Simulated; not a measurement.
# Hf3ZrTe8: the cost of one run

Method: DFT PBE, scalar-relativistic, plane waves, PAW.

## 1. The starting structure

It takes space group P2/m (No. 10, monoclinic). The conventional cell has a = 9.549 Å, b = 3.865 Å, c = 9.549 Å, α = 90.00°, β = 90.96°, γ = 90.00°. Zr (site symmetry 2/m) has 6 Te at 2.80 Å in its first shell of neighbours. Hf (site symmetry m) is surrounded by 6 Te at 2.80 Å. Hf (site symmetry 2/m) is surrounded by 6 Te at 2.80 Å. Te (site symmetry m) is surrounded by 3 Hf at 2.80 Å. Around Te (site symmetry m) lie 1 Hf at 2.80 Å and 2 Zr at 2.80 Å. Te (site symmetry m) has 1 Zr at 2.80 Å and 2 Hf at 2.80 Å in its first shell of neighbours.

As a file:

```
CELL_PARAMETERS angstrom
9.54860 0.00000 0.00000
0.00000 3.86527 0.00000
-0.16063 0.00000 9.54725
ATOMIC_POSITIONS crystal
Zr 0.50000 0.50000 0.50000
Hf 0.75000 0.00000 0.75000
Hf 0.00000 0.50000 0.00000
Hf 0.25000 0.00000 0.25000
Te 0.79302 0.00000 0.04032
Te 0.04302 0.50000 0.29032
Te 0.29302 0.00000 0.54032
Te 0.54302 0.50000 0.79032
Te 0.45698 0.50000 0.20968
Te 0.70698 0.00000 0.45968
Te 0.95698 0.50000 0.70968
Te 0.20698 0.00000 0.95968
```

The start is an ordering of an alloy on its end members' structure types: elements ordered on the sites of the HfTe2 type, Hf/Zr on Hf (P2/m, No. 10).

## 2. A first look at the guess

Contents of input.yaml:

```yaml
crystal:
  lattice:
    - [9.5485997, 0.0, 0.0]
    - [0.0, 3.86527182, 0.0]
    - [-0.16063074, 0.0, 9.5472485]
  atoms:
    - { symbol: Zr, position: [0.5, 0.5, 0.5] }
    - { symbol: Hf, position: [0.75, 0.0, 0.75] }
    - { symbol: Hf, position: [0.0, 0.5, 0.0] }
    - { symbol: Hf, position: [0.25, 0.0, 0.25] }
    - { symbol: Te, position: [0.79301634, 0.0, 0.04031699] }
    - { symbol: Te, position: [0.04301634, 0.5, 0.29031699] }
    - { symbol: Te, position: [0.29301634, 0.0, 0.54031699] }
    - { symbol: Te, position: [0.54301634, 0.5, 0.79031699] }
    - { symbol: Te, position: [0.45698366, 0.5, 0.20968301] }
    - { symbol: Te, position: [0.70698366, 0.0, 0.45968301] }
    - { symbol: Te, position: [0.95698366, 0.5, 0.70968301] }
    - { symbol: Te, position: [0.20698366, 0.0, 0.95968301] }
basis:
  ecutwfc: 420
kpoints:
  mp_grid: { grid: [2, 4, 2] }
hamiltonian:
  xc: pbe
scf:
  occupations: { method: gaussian, width: 0.1 }
  lower_state_search: "off"
output:
  forces: true
  stress: true
  eigenvalues: true
```

Command:

```
$ dft run input.yaml --threads 4 --pin off --max-ram 8192MiB --backend cpu --events-out ev --progress --plain --runs-dir out
```

Q: Estimate wall time and peak memory on 4 threads of Intel Xeon at 2.50GHz (Skylake/Cascade Lake), shared host.

About 20 s, with a peak of 1.4 GiB.
